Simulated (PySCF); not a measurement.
# C₇H₅N₃: a tour of settings, part 2 of 2

PySCF 2.14.0. Atoms count from 0. Earlier steps stand in the parts before.

### 5 Spin-spin couplings: PW91/pcseg-1

Job settings and geometry (Å):

```
{"job": {"kind": "j", "xc": "PW91", "basis": "pcseg-1"}, "charge": 0, "multiplicity": 1}
C     -3.009171     0.023497    -0.621939
N     -2.168844     0.133363     0.301255
C     -0.809737     0.074308     0.183683
C     -0.060620    -0.820397     0.956542
C      1.315583    -0.775619     0.891304
C      1.914084     0.171282     0.052267
C      3.327353     0.226511    -0.059395
N      4.471267     0.243564    -0.125262
N      1.206768     1.044429    -0.663412
C     -0.098728     1.004237    -0.597128
H     -4.051708     0.172784    -0.380476
H     -2.765284    -0.239144    -1.653602
H     -0.569235    -1.543103     1.576489
H      1.925445    -1.454134     1.467683
H     -0.631586     1.746413    -1.177265
```

Level: PW91/pcseg-1 indirect spin-spin coupling, non-relativistic, gas phase.

Standard output:

```text
coarse grid: 13888 points
cycle   1  E = -433.5790880649  dE =  1.645e+00  |g| = 4.900e-01  |ddm| = 4.750e+00
cycle   2  E = -433.3388183260  dE =  2.403e-01  |g| = 1.137e+00  |ddm| = 2.048e+00
cycle   3  E = -433.6192577942  dE = -2.804e-01  |g| = 3.101e-01  |ddm| = 1.369e+00
cycle   4  E = -433.6405632661  dE = -2.131e-02  |g| = 9.642e-02  |ddm| = 3.960e-01
cycle   5  E = -433.6425404000  dE = -1.977e-03  |g| = 3.474e-02  |ddm| = 1.265e-01
cycle   6  E = -433.6428011304  dE = -2.607e-04  |g| = 1.179e-02  |ddm| = 4.819e-02
cycle   7  E = -433.6428357578  dE = -3.463e-05  |g| = 4.063e-03  |ddm| = 1.898e-02
cycle   8  E = -433.6428395353  dE = -3.778e-06  |g| = 1.947e-03  |ddm| = 6.098e-03
final grid: 138296 points
cycle   9  E = -433.7228734941  dE = -4.001e-05  |g| = 9.714e-03  |ddm| = 5.242e-02
cycle  10  E = -433.7228046715  dE =  6.882e-05  |g| = 1.941e-02  |ddm| = 3.338e-02
cycle  11  E = -433.7228903021  dE = -8.563e-05  |g| = 5.570e-03  |ddm| = 2.477e-02
cycle  12  E = -433.7228980111  dE = -7.709e-06  |g| = 1.168e-03  |ddm| = 6.557e-03
cycle  13  E = -433.7228983318  dE = -3.207e-07  |g| = 3.517e-04  |ddm| = 1.467e-03
cycle  14  E = -433.7228983560  dE = -2.424e-08  |g| = 1.490e-04  |ddm| = 4.998e-04
cycle  15  E = -433.7228983609  dE = -4.920e-09  |g| = 6.399e-05  |ddm| = 2.066e-04
cycle  16  E = -433.7228983619  dE = -9.651e-10  |g| = 1.897e-05  |ddm| = 7.834e-05
converged SCF energy = -433.7228983619

Indirect spin-spin couplings (Hz)
  i      j    bonds     total        FC       PSO       DSO        SD
  0 C   10 H    1    173.518   173.298    -0.472     0.692         -
  0 C   11 H    1    153.266   153.074    -0.559     0.751         -
  0 C   12 H    4     -0.861    -0.870     0.224    -0.215         -
  0 C   13 H    5      0.547     0.651     0.171    -0.275         -
  0 C   14 H    4     -0.624    -0.686    -0.056     0.117         -
  1 N   10 H    2     -9.120   -10.645     1.326     0.199         -
  1 N   11 H    2      4.573     3.121     1.208     0.244         -
  1 N   12 H    3     -1.056    -1.071     0.076    -0.060         -
  1 N   13 H    4     -0.213    -0.245    -0.085     0.117         -
  1 N   14 H    3     -0.353    -0.258    -0.065    -0.030         -
  2 C   10 H    3     13.372    13.708     0.196    -0.533         -
  2 C   11 H    3      7.843     7.952    -0.154     0.044         -
  2 C   12 H    2     -1.651    -0.554    -0.942    -0.155         -
  2 C   13 H    3      5.355     5.546     0.218    -0.409         -
  2 C   14 H    2      6.254     7.200    -0.808    -0.138         -
  3 C   10 H    4     -1.413    -1.340     0.228    -0.301         -
  3 C   11 H    4     -0.750    -0.756     0.164    -0.158         -
  3 C   12 H    1    160.462   159.690    -0.212     0.984         -
  3 C   13 H    2      0.377     1.673    -0.989    -0.307         -
  3 C   14 H    3      2.315     2.486     0.314    -0.485         -
  4 C   11 H    5     -0.262    -0.190     0.085    -0.157         -
  4 C   12 H    2     -0.194     1.097    -0.984    -0.307         -
  4 C   13 H    1    160.189   159.513    -0.295     0.971         -
  4 C   14 H    4     -1.801    -1.666     0.310    -0.445         -
  5 C   10 H    6     -0.232    -0.118     0.121    -0.235         -
  5 C   11 H    6      0.275     0.353     0.032    -0.110         -
  5 C   12 H    3      6.000     6.230     0.188    -0.417         -
  5 C   13 H    2      1.387     2.433    -0.884    -0.162         -
  5 C   14 H    3     10.052    10.459     0.126    -0.532         -
  6 C   11 H    7     -0.171    -0.146     0.062    -0.087         -
  6 C   12 H    4      0.817     0.871     0.200    -0.254         -
  6 C   13 H    3      2.258     2.121    -0.063     0.200         -
  6 C   14 H    4     -0.627    -0.570     0.211    -0.268         -
  7 N   13 H    4      0.211     0.131     0.028     0.052         -
  8 N   13 H    3     -0.070    -0.235    -0.046     0.211         -
  8 N   14 H    2    -10.033   -11.205     1.070     0.102         -
  9 C   10 H    4     -1.331    -1.270     0.207    -0.268         -
  9 C   11 H    4     -0.447    -0.525    -0.088     0.165         -
  9 C   12 H    3      3.052     3.206     0.311    -0.465         -
  9 C   13 H    4     -0.999    -0.888     0.324    -0.435         -
  9 C   14 H    1    179.184   178.441    -0.385     1.128         -
 10 H   11 H    2     14.024    14.933     2.484    -3.393         -
 10 H   13 H    6     -0.450    -0.111     0.620    -0.959         -
 10 H   14 H    5     -0.188     0.044     0.452    -0.684         -
 11 H   12 H    5     -0.234     0.019     0.510    -0.763         -
 11 H   13 H    6     -0.463    -0.159     0.525    -0.829         -
 11 H   14 H    5      0.169    -0.166    -0.552     0.887         -
 12 H   13 H    3      6.358     6.553     0.164    -0.359         -
 12 H   14 H    4      1.222     1.902     1.279    -1.959         -
```

It took 29 s on 1 thread of Arm Neoverse V1, shared host.

The basis is not made for couplings: without tight functions at the nuclei these values are rough.

A choice of the couplings up to four bonds, sorted by the number of bonds; isotopes 13C, 1H, 15N:

```
   pair  bonds  J (Hz)  Fermi contact (Hz)  dihedral (°)
 C9–H14      1   179.2               178.4             –
 C0–H10      1   173.5               173.3             –
 C3–H12      1   160.5               159.7             –
 C4–H13      1   160.2               159.5             –
 C0–H11      1   153.3               153.1             –
H10–H11      2    14.0                14.9             –
 N8–H14      2   -10.0               -11.2             –
 N1–H10      2    -9.1               -10.6             –
 C2–H14      2     6.3                 7.2             –
 N1–H11      2     4.6                 3.1             –
 C2–H12      2    -1.7                -0.6             –
 C5–H13      2     1.4                 2.4             –
 C2–H10      3    13.4                13.7          -175
 C5–H14      3    10.1                10.5           179
 C2–H11      3     7.8                 8.0             7
H12–H13      3     6.4                 6.6            -1
 C5–H12      3     6.0                 6.2           179
 C2–H13      3     5.4                 5.5          -180
 C9–H12      3     3.1                 3.2           179
 C3–H14      3     2.3                 2.5          -177
 C6–H13      3     2.3                 2.1             1
 C4–H14      4    -1.8                -1.7             –
 C3–H10      4    -1.4                -1.3             –
 C9–H10      4    -1.3                -1.3             –
H12–H14      4     1.2                 1.9             –
```

The spin-dipole term was not solved, so all couplings lack that part.

The response was solved for the nuclei of H alone, so couplings that need other nuclei can be missing.

Quadrupole couplings from the field gradients of the same density:

```
atom  isotope  eQq/h (MHz)     η
  N8      14N       -5.074  0.21
  N1      14N       -4.617  0.21
  N7      14N       -3.681  0.07
```

### 6 Ultraviolet spectrum: KT3/ANO-RCC-VDZP

Settings changed since step 5:

```diff
@@ -1,4 +1,4 @@
-{"job": {"kind": "j", "xc": "PW91", "basis": "pcseg-1"}, "charge": 0, "multiplicity": 1}
+{"job": {"kind": "uv", "xc": "KT3", "basis": "ANO-RCC-VDZP", "nstates": 6, "ntriplets": 2, "tda": false, "scf": {"max_cycle": 61}}, "charge": 0, "multiplicity": 1}
 C     -3.009171     0.023497    -0.621939
-N     -2.168844     0.133363     0.301255
+N     -2.589008     0.078430    -0.160342
 C     -0.809737     0.074308     0.183683
```

With the program's defaults for keys left out, this is: TDDFT KT3/ANO-RCC-VDZP, vertical, gas phase, core orbitals frozen in the response.

Standard output:

```text
final grid: 138296 points
cycle   1  E = -437.6862089166  dE =  4.581e+00  |g| = 1.596e+00  |ddm| = 8.322e+00
cycle   2  E = -434.0210500185  dE =  3.665e+00  |g| = 3.668e+00  |ddm| = 7.552e+00
cycle   3  E = -438.0759047861  dE = -4.055e+00  |g| = 6.966e-01  |ddm| = 5.902e+00
cycle   4  E = -437.4322032271  dE =  6.437e-01  |g| = 1.281e+00  |ddm| = 4.231e+00
cycle   5  E = -438.1921573172  dE = -7.600e-01  |g| = 4.020e-01  |ddm| = 3.892e+00
cycle   6  E = -438.2350886668  dE = -4.293e-02  |g| = 1.940e-01  |ddm| = 9.238e-01
cycle   7  E = -438.2387434552  dE = -3.655e-03  |g| = 1.654e-01  |ddm| = 1.165e+00
cycle   8  E = -438.2480606709  dE = -9.317e-03  |g| = 7.270e-02  |ddm| = 7.514e-01
cycle   9  E = -438.2492278955  dE = -1.167e-03  |g| = 3.060e-02  |ddm| = 1.846e-01
cycle  10  E = -438.2494467979  dE = -2.189e-04  |g| = 7.871e-03  |ddm| = 6.154e-02
cycle  11  E = -438.2494699318  dE = -2.313e-05  |g| = 2.342e-03  |ddm| = 2.362e-02
cycle  12  E = -438.2494708123  dE = -8.806e-07  |g| = 1.302e-03  |ddm| = 3.599e-03
cycle  13  E = -438.2494712235  dE = -4.111e-07  |g| = 5.740e-04  |ddm| = 3.162e-03
cycle  14  E = -438.2494712959  dE = -7.242e-08  |g| = 2.925e-04  |ddm| = 1.041e-03
cycle  15  E = -438.2494713215  dE = -2.565e-08  |g| = 4.209e-05  |ddm| = 7.156e-04
cycle  16  E = -438.2494713204  dE =  1.135e-09  |g| = 7.810e-05  |ddm| = 1.657e-04
cycle  17  E = -438.2494713217  dE = -1.295e-09  |g| = 3.454e-05  |ddm| = 2.271e-04
cycle  18  E = -438.2494713221  dE = -3.831e-10  |g| = 1.389e-05  |ddm| = 1.215e-04
converged SCF energy = -438.2494713221

Static polarisability (au): isotropic 123.607, principal 54.642 83.959 232.220

Singlet excitations
state   eV       nm        f      main configurations
  1   1.2134   1021.8   0.01402   H->L 0.98
  2   1.6869    735.0   0.00086   H->L+1 0.93
  3   2.8877    429.4   0.27492   H->L+2 0.88
  4   3.5365    350.6   0.01592   H->L+3 0.94
  5   3.7571    330.0   0.00710   H->L+4 0.95
  6   4.1041    302.1   0.08667   H->L+5 0.94

Triplet excitations (Tamm-Dancoff, eV): 0.9721 1.2156
```

It took 2.2 min on 1 thread of Arm Neoverse V1, shared host.

A normal end doesn't make this result sound: one atom of the first bond was moved so that the bond is 0.5 times as long. Its HOMO lies at -4.04 eV, against -6.81 eV in step 2 (PBE0/3-21G), a different level, so the two don't compare directly.

### 7 Side by side: NMR shifts

Isotropic shieldings (ppm) of some atoms, chosen among heavy atoms and hydrogens apart, with basis size and wall time:

```
                  run    C2    C5    H13    H12     N1     N8    N7  functions  time
PBE0/3-21G in acetone  76.5  93.4  24.82  25.56  -57.7  -30.8  24.5        100  11 s
       PBE0/6-31++G**  54.3  70.7  23.86  24.27  -94.3  -63.0  -0.4        210  54 s
```

### 8 Results

What follows sums up all 2 parts.

| quantity | value |
| --- | --- |
| shieldings of C, H (PBE0/3-21G, acetone) | C0 68.7, C2 76.5, C9 87.9, C4 89.1, C5 93.4, C3 95.0, C6 99.2, H11 24.4 ppm and more |
| largest coupling of the table (PW91/pcseg-1) | ¹J(C,H) C9–H14, 179.2 Hz |
| range of the shielding of N1 | -94.3 to -57.7 ppm |
| property runs in this session | 5, of which 0 failed and 2 gave unsound results |

**Reading.** Single values in the summary come from the first sound run of each kind (PBE0/3-21G; PW91/pcseg-1), which need not be the best level. At PBE0/3-21G: Shielding is most anisotropic at N8 (span 648 ppm, paramagnetic term -368 ppm). NICS(1)zz of -23 ppm above the planar ring from C2 marks a diatropic (aromatic) ring current. In the run at PW91/pcseg-1, the largest coupling of the table is C9–H14, 179.2 Hz, of which the Fermi-contact term gives 178.4 Hz. Couplings across rotatable bonds belong to this one conformer; where others are populated, the observed values are averages. In ppm, N1 moves most: its shielding spreads over 36.6 ppm, from -94.3 (PBE0/6-31++G**) to -57.7 (PBE0/3-21G in acetone). Couplings from bases without tight functions are rough.
